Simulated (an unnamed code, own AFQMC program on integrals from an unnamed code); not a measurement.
# The sulfur atom (triplet): quantum Monte Carlo beside coupled cluster, def2-TZVP, part 2 of 2

unnamed code, Gaussian basis, and an in-house AFQMC program on its integrals; all values are calculated; def2-TZVP, frozen cores. The steps go on from the part before.

## Step 14: Phaseless AFQMC, CISD trial on UHF

It reads the integrals that the CCSD(T) run on this determinant wrote.

The run is started by

```sh
afqmc ham --method phaseless --trial cisd --walkers 4000 --populations 20 --least-time 60 --time-step 0.005 --steps-per-block 50 --equilibration-blocks 28 --max-blocks 4000 --target-error 9e-05 --factor-cut 1e-05 --start spin_pure --seed 7481 --release-times 0.24,0.5,1,1.5 --release-step 0.02 --release-every 3 --taylor-order 6
```

Output:

```text
orbitals 32  electrons 4 2  factors 208 of 213
reference energy -397.50195504 Eh
CCSD correlation -0.13811274 Eh in 8 cycles, weight of the determinant in the CISD state 0.9300
energy of the start -397.639913 Eh
 block  time / (1/Eh)  mean weight  energy / Eh
     1     0.250  0.9999  -397.639783
     2     0.500  1.0000  -397.640986
     3     0.750  1.0000  -397.642217
     4     1.000  1.0001  -397.643160
     5     1.250  1.0000  -397.643940
     6     1.500  0.9999  -397.644274
     7     1.750  1.0002  -397.644264
     8     2.000  1.0000  -397.644294
     9     2.250  1.0000  -397.644706
    10     2.500  0.9998  -397.644612
    11     2.750  0.9998  -397.645140
    12     3.000  0.9999  -397.645189
    13     3.250  1.0002  -397.645385
    14     3.500  0.9998  -397.645240
    15     3.750  0.9998  -397.645317
    16     4.000  1.0002  -397.645228
    17     4.250  1.0001  -397.645659
    18     4.500  0.9997  -397.645587
    19     4.750  1.0000  -397.645656
    20     5.000  0.9998  -397.645315
    21     5.250  1.0000  -397.645411
    22     5.500  1.0001  -397.645754
    23     5.750  0.9998  -397.645553
    24     6.000  0.9999  -397.645424
    25     6.250  0.9998  -397.645395
    26     6.500  0.9998  -397.645566
    27     6.750  0.9998  -397.645797
    28     7.000  0.9999  -397.645607
    29     7.250  1.0002  -397.645588
    30     7.500  0.9998  -397.645632
    31     7.750  1.0000  -397.645514
    32     8.000  1.0001  -397.645479
    33     8.250  1.0000  -397.645559
    34     8.500  0.9998  -397.645165
    35     8.750  0.9999  -397.645280
    36     9.000  1.0001  -397.645203
    37     9.250  1.0000  -397.645512
    38     9.500  0.9999  -397.645265
    39     9.750  0.9999  -397.645079
    40    10.000  0.9998  -397.645236
    41    10.250  1.0002  -397.645202
    42    10.500  1.0000  -397.644982
    43    10.750  1.0000  -397.645271
    44    11.000  1.0000  -397.645509
    45    11.250  1.0000  -397.645255
    46    11.500  0.9998  -397.645107
    47    11.750  1.0002  -397.645387
    48    12.000  0.9998  -397.645434
    49    12.250  1.0001  -397.645344
    50    12.500  1.0000  -397.645492
    51    12.750  0.9998  -397.645505
    52    13.000  1.0003  -397.645507
    53    13.250  1.0001  -397.645212
    54    13.500  0.9999  -397.645440
    55    13.750  0.9999  -397.645609
    56    14.000  1.0000  -397.645543
    57    14.250  1.0003  -397.645567
    58    14.500  0.9999  -397.645248
    59    14.750  1.0002  -397.645513
    60    15.000  1.0002  -397.645371
    61    15.250  1.0003  -397.645443
    62    15.500  0.9998  -397.645419
    63    15.750  1.0000  -397.645423
    64    16.000  1.0001  -397.645130
    65    16.250  1.0000  -397.645516
    66    16.500  0.9999  -397.644966
    67    16.750  0.9997  -397.645280
    68    17.000  0.9998  -397.645231
    69    17.250  0.9998  -397.645311
    70    17.500  0.9997  -397.645499
    71    17.750  1.0000  -397.644463
    72    18.000  1.0001  -397.644374
    73    18.250  1.0001  -397.644425
    74    18.500  1.0001  -397.644546
    75    18.750  1.0001  -397.644619
    76    19.000  1.0003  -397.644971
    77    19.250  1.0001  -397.645054
    78    19.500  0.9998  -397.645369
error from the spread of 20 populations
released: time / (1/Eh)  energy / Eh  error  mean overlap
  0.24  -397.645352  0.000062  1.0022
  0.50  -397.645362  0.000049  1.0031
  1.00  -397.645531  0.000040  1.0019
  1.50  -397.645562  0.000037  1.0061
energy -397.645261 +/- 0.000066 Eh
```

Energy -10820.4788 ± 0.0018 eV. Caveats: constraint bias not in the error.

## Step 15: Phaseless AFQMC, single-determinant trial on UHF

It reads the integrals that the CCSD(T) run on this determinant wrote.

The run is started by

```sh
afqmc ham --method phaseless --trial hf --walkers 4000 --populations 20 --least-time 40 --time-step 0.005 --steps-per-block 20 --equilibration-blocks 112 --max-blocks 4000 --target-error 0.00045 --factor-cut 1e-05 --start spin_pure --seed 7973 --taylor-order 6
```

Output:

```text
orbitals 32  electrons 4 2  factors 208 of 213
reference energy -397.50195504 Eh
CCSD correlation -0.13811274 Eh in 8 cycles, weight of the determinant in the CISD state 0.9300
energy of the start -397.502096 Eh
 block  time / (1/Eh)  mean weight  energy / Eh
     1     0.100  1.0005  -397.530627
     2     0.200  1.0008  -397.551075
     3     0.300  1.0008  -397.567394
     4     0.400  1.0009  -397.580166
     5     0.500  1.0008  -397.590825
     6     0.600  1.0005  -397.599702
     7     0.700  1.0007  -397.606148
     8     0.800  1.0003  -397.612884
     9     0.900  1.0006  -397.616635
    10     1.000  1.0002  -397.620720
    15     1.500  0.9999  -397.635209
    22     2.200  1.0002  -397.643162
    29     2.900  0.9999  -397.648149
    36     3.600  0.9999  -397.644883
    43     4.300  1.0001  -397.647088
    50     5.000  0.9999  -397.645293
    57     5.700  0.9998  -397.643880
    64     6.400  1.0001  -397.643764
    71     7.100  1.0001  -397.644197
    78     7.800  1.0000  -397.642168
    85     8.500  1.0000  -397.641951
    92     9.200  0.9999  -397.643740
    99     9.900  1.0004  -397.640542
   106    10.600  1.0000  -397.642134
   113    11.300  1.0000  -397.643112
   120    12.000  1.0000  -397.642904
   127    12.700  0.9998  -397.641510
   134    13.400  0.9996  -397.646769
   141    14.100  1.0001  -397.643027
   148    14.800  0.9998  -397.640359
   155    15.500  1.0002  -397.642877
   162    16.200  1.0001  -397.641014
   169    16.900  0.9999  -397.641824
   176    17.600  0.9997  -397.639575
   183    18.300  1.0000  -397.642178
   190    19.000  0.9998  -397.640942
   197    19.700  0.9999  -397.642106
   204    20.400  1.0000  -397.638448
   211    21.100  1.0001  -397.640414
   218    21.800  1.0003  -397.641361
   225    22.500  0.9999  -397.642707
   232    23.200  1.0003  -397.642170
   239    23.900  1.0003  -397.638789
   246    24.600  1.0000  -397.643362
   253    25.300  0.9998  -397.640702
   260    26.000  0.9998  -397.640246
   267    26.700  1.0000  -397.640137
   274    27.400  0.9998  -397.640672
   281    28.100  0.9999  -397.639154
   288    28.800  0.9999  -397.640990
   295    29.500  0.9997  -397.642960
   302    30.200  0.9999  -397.639581
   309    30.900  1.0000  -397.643292
error from the spread of 20 populations
energy -397.641553 +/- 0.000432 Eh
```

Hardware: 1 × NVIDIA H100 80GB HBM3 with 2 threads of AMD EPYC 7R13 (Zen 3), shared host.

Energy -10820.3779 ± 0.0118 eV. Caveats: constraint bias not in the error.

## Step 16: Free-projection AFQMC, CISD trial on UHF

It reads the integrals that the CCSD(T) run on this determinant wrote.

The run is started by

```sh
afqmc ham --method free --trial cisd --walkers 4000 --time-step 0.03 --max-blocks 4000 --target-error 0.00018 --factor-cut 1e-05 --seed 3635 --times 0,0.3,0.6,1.2,1.8,2.4,3.6,4.8,6 --taylor-order 8
```

Output:

```text
orbitals 32  electrons 4 2  factors 208 of 213
reference energy -397.50195504 Eh
CCSD correlation -0.13811274 Eh in 8 cycles, weight of the determinant in the CISD state 0.9300
repeat  energy at the last time / Eh  error
    10  -397.645626  0.000093
    20  -397.645586  0.000062
    30  -397.645635  0.000057
time / (1/Eh)  energy / Eh  error  mean overlap
  0.00  -397.640047  0.000009  1.0750
  0.30  -397.643516  0.000020  1.0727
  0.60  -397.644706  0.000022  1.0733
  1.20  -397.645393  0.000026  1.0746
  1.80  -397.645567  0.000027  1.0760
  2.40  -397.645669  0.000040  1.0764
  3.60  -397.645630  0.000046  1.0871
  4.80  -397.645648  0.000050  1.0934
  6.00  -397.645621  0.000057  1.1036
energy -397.645621 +/- 0.000057 Eh
```

Energy -10820.4886 ± 0.0015 eV. Caveats: remainder of the start not in the error.

## Step 17: AFQMC on the ladder

The full CI on restricted orbitals is not used as the yardstick for these unrestricted rows.

On the UHF determinant, counted from CCSDTQ (a yardstick, not exact):

```csv
level,energy (eV),from CCSDTQ (kcal/mol),statistical error (kcal/mol)
HF,-10816.5792,+90.18,
MP2,-10819.6858,+18.54,
CCSD,-10820.3375,+3.51,
CCSD(T),-10820.4642,+0.59,
CCSDT(Q),-10820.4895,+0.01,
CCSDTQ,-10820.4898,0.00,
"Phaseless AFQMC, CISD trial, step 0.005, 4000 walkers",-10820.4788,+0.25,0.04
"Phaseless AFQMC, single-determinant trial, step 0.005, 4000 walkers",-10820.3779,+2.58,0.27
"Free-projection AFQMC, CISD trial, step 0.03, 4000 walkers",-10820.4886,+0.03,0.04
```

The functionals' totals stand on their own zeros and serve differences with other points: PBE -10828.454 eV; r2SCAN -10832.408 eV; PBE0 -10829.416 eV; B3LYP -10833.734 eV; wB97M-V -10832.600 eV; B2PLYP -10829.853 eV.

## Step 18: What came out

What follows sums up all 2 parts.

| quantity | value |
| --- | --- |
| CCSD(T) on UHF from CCSDTQ | +0.59 kcal/mol |
| Phaseless AFQMC, CISD trial on UHF from CCSDTQ | +0.25 ± 0.04 kcal/mol |
| Phaseless AFQMC, single-determinant trial on UHF from CCSDTQ | +2.58 ± 0.27 kcal/mol |
| Free-projection AFQMC, CISD trial on UHF from CCSDTQ | +0.03 ± 0.04 kcal/mol |

**Reading.** On UHF the phaseless walk with the CISD trial lies +0.25 kcal/mol from CCSDTQ, 6 times its error bar. A single-determinant trial moves the result by +2.33 kcal/mol. Free projection has no constraint; at the last time it gives +0.03 ± 0.04 kcal/mol, and from a start that isn't spin pure other spins can mix in. Error bars are statistical and leave out the constraint, the time step and what remains of the start.
